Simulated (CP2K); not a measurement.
# GFN1-xTB run of C2H5GeNS (SMILES N#CC[S][GeH3])

Aim: the vertical singlet–triplet gap of C2H5GeNS at GFN1-xTB, from 2 runs. 

Program for the calculation: CP2K 2026.2.

4 further runs of the same task are left out: 1 that didn't finish, 3 set aside as unsound or not needed.

## (1) The system as given

The species is C2H5GeNS (10 atoms), meant as a singlet with charge 0. As SMILES, `N#CC[S][GeH3]`. The shape comes from GFN2-xTB, which is rough for such elements, and wasn't checked as a minimum. This is one conformer, not always the lowest.

Bond lengths: N1–C2 1.145 Å, C2–C3 1.428 Å, C3–S4 1.853 Å, S4–Ge5 2.216 Å, C3–H6 1.090 Å, C3–H7 1.091 Å, Ge5–H8 1.496 Å, Ge5–H9 1.495 Å, Ge5–H10 1.501 Å. Some angles: N1–C2–C3 175.5°, C2–C3–S4 109.3°, C3–S4–Ge5 101.5°, C2–C3–H6 111.3°, C2–C3–H7 110.7°, S4–C3–H6 106.3°, S4–C3–H7 108.8°, S4–Ge5–H8 104.4°, S4–Ge5–H9 112.2°, S4–Ge5–H10 109.3°.

## (2) Energy and forces at GFN1-xTB

File calc.inp:

```
&GLOBAL
  PROJECT_NAME calc
  RUN_TYPE ENERGY_FORCE
  PRINT_LEVEL MEDIUM
&END GLOBAL

&FORCE_EVAL
  METHOD Quickstep
  &DFT
    &QS
      METHOD XTB
      EPS_DEFAULT 1.0E-10
      &XTB
        GFN_TYPE 1
        CHECK_ATOMIC_CHARGES F
      &END XTB
    &END QS
    &POISSON
      PERIODIC NONE
      POISSON_SOLVER ANALYTIC
    &END POISSON
    # SCF settings
    &SCF
      SCF_GUESS ATOMIC
      EPS_SCF 1.0E-07
      MAX_SCF 100
      ADDED_MOS 4
      &DIAGONALIZATION
        ALGORITHM STANDARD
      &END DIAGONALIZATION
      &MIXING
        METHOD BROYDEN_MIXING
        ALPHA 0.4
        NBUFFER 8
      &END MIXING
    &END SCF
    # extra output
    &PRINT
      &MOMENTS
        PERIODIC F
        REFERENCE COM
        MAX_MOMENT 1
      &END MOMENTS
      &MO ON
        ENERGIES T
        OCCUPATION_NUMBERS T
        NDIGITS 6
        &EACH
          QS_SCF 0
        &END EACH
        ADD_LAST NUMERIC
      &END MO
      &HIRSHFELD OFF
      &END HIRSHFELD
    &END PRINT
  &END DFT
  &SUBSYS
    &CELL
      ABC 13.6 13.9 14.6
      PERIODIC NONE
    &END CELL
    &COORD
      N      6.132690     5.958205     9.577155
      C      6.023260     6.999385     9.114115
      C      5.934100     8.257705     8.444745
      S      5.995670     7.984245     6.613395
      Ge     7.404750     6.280235     6.470135
      H      4.982570     8.748665     8.648255
      H      6.762820     8.906965     8.731775
      H      7.778330     6.227015     5.022845
      H      6.779860     4.993035     6.902325
      H      8.617430     6.568095     7.305705
    &END COORD
  &END SUBSYS
  # extra output
  &PRINT
    &FORCES ON
    &END FORCES
  &END PRINT
&END FORCE_EVAL
```

Command:

```console
$ OMP_NUM_THREADS=1 cp2k.psmp -i calc.inp > calc.out 2>&1
```

Standard output, cut to the lines that bear on the results:

```text
CP2K| version string:                                       CP2K version 2026.2
[...]
 GLOBAL| Method name                                                        CP2K
[...]
 GLOBAL| Run type                                                   ENERGY_FORCE
[...]
                             - Atoms:                                         10
[...]
                             - Spherical basis functions:                     40
[...]
 Number of electrons:                                                         28
[...]
     1 NoMix/Diag. 0.40E+00    0.0     1.54673544       -15.1421887318 -1.51E+01
[...]
    83 Broy./Diag. 0.40E+00    0.0     0.00000009       -15.4748461139  2.20E-06
  *** SCF run converged in    83 steps ***
[...]
 TB_DIPOLE| Moment [Debye]         -0.25744356       2.10967079      -0.09222605
 TB_DIPOLE| Derivative [a.u.]       0.00000000       0.00000000       0.00000000
[...]
 ENERGY| Total FORCE_EVAL ( QS ) energy [hartree]            -15.474846057092966
 FORCES| Atomic forces [hartree/bohr]
 FORCES|   Atom     x               y               z               |f|
 FORCES|      1  1.59435314E-03 -8.29308829E-03  2.23965814E-03   8.73689556E-03
 FORCES|      2  4.90189444E-04  1.39109065E-03 -8.68151000E-05   1.47748291E-03
 FORCES|      3 -7.46347881E-04  7.48239506E-03 -1.08441219E-02   1.31961453E-02
 FORCES|      4  5.68030835E-03 -6.66978586E-03  5.60443185E-03   1.04000771E-02
 FORCES|      5 -2.77934734E-03  5.58711669E-03  1.11342975E-03   6.33879881E-03
 FORCES|      6  1.49559644E-03  5.04857686E-04  2.86107773E-04   1.60422805E-03
 FORCES|      7 -2.55298160E-03 -3.48606812E-04  1.36598519E-03   2.91636028E-03
 FORCES|      8 -1.36664625E-03 -5.98527676E-04  5.25935998E-03   5.46688437E-03
 FORCES|      9  2.57483588E-03  3.49459500E-03 -1.50612129E-03   4.59460286E-03
 FORCES|     10 -4.38996018E-03 -2.55004645E-03 -3.43191441E-03   6.12801141E-03
 FORCES| Sum     2.16840434E-17 -2.03830008E-16 -1.98625838E-16
 FORCES| Total atomic force                                       2.85427913E-16
[...]
```

It took 1.8 s on 1 thread of Intel Xeon Platinum 8259CL at 2.50GHz (Skylake/Cascade Lake), shared host; peak memory 0.19 GiB.

## (3) The triplet at the same level

File mol.inp:

```
&GLOBAL
    PROJECT mol
    RUN_TYPE ENERGY_FORCE
    PRINT_LEVEL MEDIUM
&END

&FORCE_EVAL
    METHOD Quickstep
    &DFT
        MULTIPLICITY 3
        UKS T
        ! Quickstep
        &QS
            METHOD XTB
            EPS_DEFAULT 1.0E-10
            &XTB
                GFN_TYPE 1
                CHECK_ATOMIC_CHARGES F
            &END
        &END
        ! no periodic images
        &POISSON
            PERIODIC NONE
            POISSON_SOLVER ANALYTIC
        &END
        &SCF
            SCF_GUESS ATOMIC
            EPS_SCF 1.0E-07
            MAX_SCF 40
            &OT
                MINIMIZER CG
                PRECONDITIONER FULL_SINGLE_INVERSE
            &END
            &OUTER_SCF
                EPS_SCF 1.0E-07
                MAX_SCF 10
            &END
        &END
        ! extra output
        &PRINT
            &MOMENTS
                PERIODIC F
                REFERENCE COM
                MAX_MOMENT 1
            &END
            &MO_CUBES
                NLUMO 3
                NHOMO -1
                WRITE_CUBE F
            &END
            &HIRSHFELD OFF
            &END
        &END
    &END
    &SUBSYS
        ! vacuum box
        &CELL
            ABC 13.6 13.9 14.6
            PERIODIC NONE
        &END
        &COORD
            N      6.132690     5.958205     9.577155
            C      6.023260     6.999385     9.114115
            C      5.934100     8.257705     8.444745
            S      5.995670     7.984245     6.613395
            Ge     7.404750     6.280235     6.470135
            H      4.982570     8.748665     8.648255
            H      6.762820     8.906965     8.731775
            H      7.778330     6.227015     5.022845
            H      6.779860     4.993035     6.902325
            H      8.617430     6.568095     7.305705
        &END
    &END
    &PRINT
        &FORCES ON
        &END
    &END
&END
```

Command:

```console
$ OMP_NUM_THREADS=1 cp2k.psmp -i mol.inp -o mol.out
```

Standard output, cut to the lines that bear on the results:

```text
CP2K| version string:                                       CP2K version 2026.2
[...]
 GLOBAL| Method name                                                        CP2K
[...]
 GLOBAL| Run type                                                   ENERGY_FORCE
[...]
                             - Atoms:                                         10
[...]
                             - Spherical basis functions:                     40
[...]
 Number of electrons:                                                         15
[...]
     1 OT CG       0.80E-01    0.0     0.08202624       -14.9287219522 -1.49E+01
[...]
    18 OT CG       0.18E+00    0.0     0.00000008       -15.2901548859 -1.37E-12
  *** SCF run converged in    18 steps ***
[...]
 TB_DIPOLE| Moment [Debye]          0.25802509       2.13600677      -1.73778096
 TB_DIPOLE| Derivative [a.u.]       0.00000000       0.00000000       0.00000000
[...]
 ENERGY| Total FORCE_EVAL ( QS ) energy [hartree]            -15.290154885897920
 FORCES| Atomic forces [hartree/bohr]
 FORCES|   Atom     x               y               z               |f|
 FORCES|      1  4.56171353E-03 -5.94300347E-02  1.16082437E-02   6.07247031E-02
 FORCES|      2  3.09633053E-04  7.85616727E-02 -6.72247600E-03   7.88493752E-02
 FORCES|      3 -9.00324288E-03 -1.04035430E-02  7.33342069E-02   7.46136582E-02
 FORCES|      4  8.97013780E-03 -1.78906601E-02 -6.90622264E-02   7.19036175E-02
 FORCES|      5 -2.87069619E-03  5.33477873E-03 -5.87472271E-03   8.43878709E-03
 FORCES|      6  3.69007508E-03  2.28120792E-03 -2.95691950E-03   5.25013682E-03
 FORCES|      7 -2.41243153E-03 -5.81247175E-04 -3.13381072E-03   3.99730456E-03
 FORCES|      8  8.22596518E-04 -1.02317709E-03  5.23665396E-03   5.39871291E-03
 FORCES|      9  1.66505746E-03  5.81881881E-03 -1.98571597E-03   6.36978309E-03
 FORCES|     10 -5.73284283E-03 -2.66781612E-03 -4.43233234E-04   6.33870535E-03
 FORCES| Sum     1.39645240E-16  3.71664505E-16  2.15214131E-16
 FORCES| Total atomic force                                       4.51610916E-16
[...]
```

Wall time 3.6 s (1 thread of Intel Xeon Platinum 8259CL at 2.50GHz (Skylake/Cascade Lake), shared host); peak memory 0.2 GiB.

## (4) Summary of results

At GFN1-xTB:

```
                                          quantity          value
                             singlet: total energy   -15.47485 Eh
singlet: dipole moment (from atomic charges alone)         2.13 D
                              singlet: HOMO energy      -11.99 eV
                              singlet: LUMO energy       -7.31 eV
                            singlet: HOMO–LUMO gap        4.69 eV
                        singlet: dispersion energy  -11.08 kJ/mol
                 singlet: largest force on an atom     0.679 eV/Å
                             triplet: total energy   -15.29015 Eh
triplet: dipole moment (from atomic charges alone)         2.77 D
       triplet: HOMO energy (highest over α and β)       -7.10 eV
                        triplet: dispersion energy  -11.08 kJ/mol
                 triplet: largest force on an atom     4.055 eV/Å
  vertical energy of the triplet above the singlet       5.026 eV
```

In words: The method runs without spin polarisation, so open shells lack the exchange term that lowers high spin: such gaps come out too high and can have the wrong sign. The largest force (singlet) is 0.68 eV/Å: the shape isn't a stationary point for this species at this level. At this shape the triplet lies 5.03 eV (485 kJ/mol) above the singlet. The dipole (singlet) comes from point charges on the atoms alone, without atomic dipoles, so it is partial. The dipole (triplet) comes from point charges on the atoms alone, without atomic dipoles, so it is partial.
